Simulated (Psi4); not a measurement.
# SeO2 (selenium dioxide): M11/DZVP (density fitting)

What is the energy difference between two shapes of SeO2 (selenium dioxide) at M11/DZVP (density fitting)? The job is set up through a Python script.

The results are computed with Psi4 1.11.

1 further run of the same task is left out (it didn't finish).

**1. The structure to begin with**

SeO2: 3 atoms, total charge 0, spin state singlet. As SMILES, `O=[Se]=O`. The shape comes from GFN2-xTB (4 decimals), which is rough for such elements, and wasn't checked as a minimum.

Bond lengths: O1–Se2 1.567 Å, Se2–O3 1.568 Å. Angles: O1–Se2–O3 109.3°.

**2. Energy and one-electron properties at M11/DZVP (density fitting)**

The input, o2se.sdf:

```

     RDKit          3D

  3  2  0  0  0  0  0  0  0  0999 V2000
    0.4511   -1.2300    0.1014 O   0  0  0  0  0  0  0  0  0  0  0  0
   -0.5354   -0.0703   -0.2712 Se  0  0  0  0  0  3  0  0  0  0  0  0
    0.0844    1.3004    0.1698 O   0  0  0  0  0  0  0  0  0  0  0  0
  2  1  2  0
  3  2  1  0
M  CHG  2   2   1   3  -1
M  END
$$$$
```

The input, run.py:

```python
import psi4
from rdkit import Chem

psi4.set_memory('1600 MB')
psi4.set_num_threads(1)
psi4.set_output_file('o2se.out', False)

rd = Chem.SDMolSupplier('o2se.sdf', removeHs=False, sanitize=False)[0]
xyz = rd.GetConformer().GetPositions()
atoms = '\n'.join(f'{a.GetSymbol()} {x:.4f} {y:.4f} {z:.4f}' for a, (x, y, z) in zip(rd.GetAtoms(), xyz))
m = psi4.geometry('0 1\n' + atoms + '\nno_reorient\nno_com')

psi4.set_options({
    'basis': 'DZVP',
    'reference': 'rks',
    'scf_type': 'df',
})

e_tot, wfn = psi4.energy('m11', molecule=m, return_wfn=True)
psi4.oeprop(wfn, 'ESP_AT_NUCLEI', 'WIBERG_LOWDIN_INDICES', 'QUADRUPOLE', title='M11')
print('E =', round(e_tot, 9))
```

On the command line:

```sh
$ python run.py
```

o2se.out:

```text
Psi4 1.11 release

   => Loading Basis Set <=

    Name: DZVP
    Role: ORBITAL
    Keyword: BASIS

         ---------------------------------------------------------
                                   SCF
                              RKS Reference
                        1 Threads,   1525 MiB Core
         ---------------------------------------------------------

  ==> Geometry <==

    Molecular point group: c1
    Full point group: C1

    Geometry (in Angstrom), charge = 0, multiplicity = 1:

       Center              X                  Y                   Z               Mass
    ------------   -----------------  -----------------  -----------------  -----------------
         O            0.451100000000    -1.230000000000     0.101400000000    15.994914619570
         SE          -0.535400000000    -0.070300000000    -0.271200000000    79.916521800000
         O            0.084400000000     1.300400000000     0.169800000000    15.994914619570

  Running in c1 symmetry.

  Rotational constants: A =      0.52512  B =      0.32220  C =      0.19968 [cm^-1]
  Rotational constants: A =  15742.77077  B =   9659.39598  C =   5986.32622 [MHz]
  Nuclear repulsion =  196.886952051779133

  Charge       = 0
  Multiplicity = 1
  Electrons    = 50
  Nalpha       = 25
  Nbeta        = 25

  ==> Algorithm <==

  SCF Algorithm Type is DF.
  DIIS enabled.
  MOM disabled.
  Fractional occupation disabled.
  Guess Type is SAD.
  Energy threshold   = 1.00e-06
  Density threshold  = 1.00e-06
  Integral threshold = 1.00e-12

  ==> Primary Basis <==

  Basis Set: DZVP
    Blend: DZVP
    Number of shells: 23
    Number of basis functions: 55
    Number of Cartesian functions: 59
    Spherical Harmonics?: true
    Max angular momentum: 2

  ==> DFT Potential <==

   => LibXC <=

    Version 7.1.2

   => Composite Functional: M11 <=

    Deriv               =              1
    GGA                 =           TRUE
    Meta                =           TRUE

    Exchange Hybrid     =           TRUE
    MP2 Hybrid          =          FALSE

   => Exchange Functionals <=

    1.0000   XC_HYB_MGGA_X_M11 [omega = 0.2500]

   => Exact (HF) Exchange <=

    0.5720            HF,LR [omega = 0.2500]
    0.4280               HF

   => Correlation Functionals <=

    1.0000    XC_MGGA_C_M11

   => LibXC Density Thresholds  <==

    XC_MGGA_C_M11:  1.00E-15
    XC_HYB_MGGA_X_M11:  1.00E-11

   => Molecular Quadrature <=

    Radial Scheme          =       TREUTLER
    Pruning Scheme         =           NONE
    Nuclear Scheme         =       TREUTLER

    Blocking Scheme        =         OCTREE
    BS radius alpha        =              1
    Pruning alpha          =              1
    Radial Points          =             75
    Spherical Points       =            302
    Total Points           =          64902
    Total Blocks           =            553
    Max Points             =            256
    Max Functions          =             54
    Weights Tolerance      =       1.00E-15

   => Loading Basis Set <=

    Name: (DZVP AUX)
    Role: JKFIT
    Keyword: DF_BASIS_SCF

  ==> Integral Setup <==

  DFHelper Memory: AOs need 0.030 GiB; user supplied 0.900 GiB.
  SCF_SUBTYPE=INCORE selected. In-core MEM_DF algorithm will be used.
  Using in-core AOs.

  ==> MemDFJK: Density-Fitted J/K Matrices <==

    J tasked:                   Yes
    K tasked:                   Yes
    wK tasked:                  Yes
    Omega:                2.500E-01
    Memory [MiB]:               922
    Algorithm:                 Core
    Schwarz Cutoff:           1E-12
    Mask sparsity (%):       0.7273
    Fitting Condition:        1E-10

   => Auxiliary Basis Set <=

  Basis Set: (DZVP AUX)
    Blend: DGAUSS-DZVP-MIX
    Number of shells: 110
    Number of basis functions: 420
    Number of Cartesian functions: 557
    Spherical Harmonics?: true
    Max angular momentum: 5

  Cached 100.0% of DFT collocation blocks in 0.217 [GiB].

  Minimum eigenvalue in the overlap matrix is 2.5629886753E-02.
  Reciprocal condition number of the overlap matrix is 7.3366193562E-03.
    Using symmetric orthogonalization.

  ==> Pre-Iterations <==

  SCF Guess: Superposition of Atomic Densities via on-the-fly atomic UHF (no occupation information).

   -------------------------
    Irrep   Nso     Nmo
   -------------------------
     A         55      55
   -------------------------
    Total      55      55
   -------------------------

  ==> Iterations <==

                           Total Energy        Delta E     RMS |[F,P]|

   @DF-RKS iter SAD: -2548.59810805824463   -2.54860e+03   0.00000e+00
   @DF-RKS iter   1: -2550.95865880449810   -2.36055e+00   1.28550e-02 DIIS/ADIIS
   @DF-RKS iter   2: -2551.04762312649154   -8.89643e-02   8.17839e-03 DIIS/ADIIS
   @DF-RKS iter   3: -2551.10264616603536   -5.50230e-02   4.22812e-03 DIIS/ADIIS
   @DF-RKS iter   4: -2551.12350556233150   -2.08594e-02   2.75889e-04 DIIS/ADIIS
   @DF-RKS iter   5: -2551.12362442448830   -1.18862e-04   4.70594e-05 DIIS
   @DF-RKS iter   6: -2551.12363018621954   -5.76173e-06   1.29194e-05 DIIS
   @DF-RKS iter   7: -2551.12363043772893   -2.51509e-07   1.77100e-05 DIIS
   @DF-RKS iter   8: -2551.12363084868275   -4.10954e-07   2.18324e-06 DIIS
   @DF-RKS iter   9: -2551.12363086798268   -1.92999e-08   2.65039e-07 DIIS
  Energy and wave function converged.

  ==> Post-Iterations <==

   Electrons on quadrature grid:
      Ntotal   =   49.9999818979 ; deviation = -1.810e-05

    Orbital Energies [Eh]
    ---------------------

    Doubly Occupied:

       1A   -455.132233     2A    -58.590405     3A    -52.739045
       4A    -52.737552     5A    -52.736877     6A    -19.497460
       7A    -19.497433     8A     -8.170672     9A     -6.159040
      10A     -6.157998    11A     -6.153466    12A     -2.493826
      13A     -2.491717    14A     -2.491661    15A     -2.487746
      16A     -2.486022    17A     -1.239316    18A     -1.130860
      19A     -0.775684    20A     -0.585766    21A     -0.585560
      22A     -0.580554    23A     -0.454542    24A     -0.448341
      25A     -0.436290

    Virtual:

      26A     -0.071943    27A      0.094006    28A      0.110846
      29A      0.224861    30A      0.287786    31A      0.327380
      32A      0.412386    33A      0.529637    34A      0.554990
      35A      0.568049    36A      0.622977    37A      0.624433
      38A      0.715399    39A      0.720385    40A      0.760877
      41A      0.810584    42A      0.832606    43A      1.077816
      44A      1.444376    45A      1.586541    46A      1.856505
      47A      1.866278    48A      1.888437    49A      1.898022
      50A      1.902697    51A      2.069577    52A      2.077085
      53A      2.283333    54A      2.400286    55A      2.424060

    Final Occupation by Irrep:
              A
    DOCC [    25 ]
    NA   [    25 ]
    NB   [    25 ]

  @DF-RKS Final Energy: -2551.12363086798268

   => Energetics <=

    Nuclear Repulsion Energy =            196.8869520517791329
    One-Electron Energy =               -3936.3110811353853933
    Two-Electron Energy =                1244.6873575450435965
    DFT Exchange-Correlation Energy =     -56.3868593294201048
    Empirical Dispersion Energy =           0.0000000000000000
    VV10 Nonlocal Energy =                  0.0000000000000000
    Total Energy =                      -2551.1236308679826834

Computation Completed

Properties will be evaluated at   0.000000,   0.000000,   0.000000 [a0]

Properties computed using the SCF density matrix

 Multipole Moments:

 ------------------------------------------------------------------------------------
     Multipole            Electronic (a.u.)      Nuclear  (a.u.)        Total (a.u.)
 ------------------------------------------------------------------------------------

 L = 1.  Multiply by 2.5417464519 to convert [e a0] to [Debye]
 Dipole X            :         25.1683903          -26.3042318           -1.1358415
 Dipole Y            :          3.3031074           -3.4525296           -0.1494222
 Dipole Z            :         12.7495050          -13.3248369           -0.5753318
 Magnitude           :                                                    1.2819788

 ------------------------------------------------------------------------------------

	total time  =          2 seconds =       0.03 minutes

Properties will be evaluated at   0.000000,   0.000000,   0.000000 [a0]

Properties computed using the M11 density matrix

 Electrostatic potentials at the nuclear coordinates:
 ---------------------------------------------
   Center     Electrostatic Potential (a.u.)
 ---------------------------------------------
    1  O           -22.246505168309
    2 SE           -168.526086856550
    3  O           -22.246521860893
 ---------------------------------------------

 Multipole Moments:

 ------------------------------------------------------------------------------------
     Multipole            Electronic (a.u.)      Nuclear  (a.u.)        Total (a.u.)
 ------------------------------------------------------------------------------------

 L = 1.  Multiply by 2.5417464519 to convert [e a0] to [Debye]
 Dipole X            :         25.1683903          -26.3042318           -1.1358415
 Dipole Y            :          3.3031074           -3.4525296           -0.1494222
 Dipole Z            :         12.7495050          -13.3248369           -0.5753318
 Magnitude           :                                                    1.2819788

 L = 2.  Multiply by 1.3450342976 to convert [e a0^2] to [Debye ang]
 Quadrupole XX       :        -60.3787403           40.8212849          -19.5574554
 Quadrupole XY       :          8.9503270           -8.1458876            0.8044394
 Quadrupole XZ       :        -19.5480985           19.3458780           -0.2022205
 Quadrupole YY       :       -117.0805536           92.1318740          -24.9486797
 Quadrupole YZ       :         -5.2503946            5.0598760           -0.1905186
 Quadrupole ZZ       :        -29.1531020           10.0475229          -19.1055791
 Traceless XX        :          8.4920583           -6.8456090            1.6464493
 Traceless YY        :        -48.2097550           44.4649801           -3.7447749
 Traceless ZZ        :         39.7176967          -37.6193710            2.0983256

 ------------------------------------------------------------------------------------

  Wiberg Bond Indices using Orthogonal Lowdin Orbitals:

  Irrep: 1 Size: 3 x 3

                 1                   2                   3

    1     0.00000000000000     2.25670680919089     0.27200825791795
    2     2.25670680919089     0.00000000000000     2.25647881692141
    3     0.27200825791795     2.25647881692141     0.00000000000000

  Atomic Valences:

 #  #
 Irrep: 1
      1:    2.528715067108840
      2:    4.513185626112303
      3:    2.528487074839364
```

The script printed:

```text
E = -2551.123630868
```

Run time: 3.3 s. Hardware: 1 thread of Intel Xeon 6975P-C (Granite Rapids), shared host; peak memory 0.49 GiB.

(Continued in part 2 of 2.)
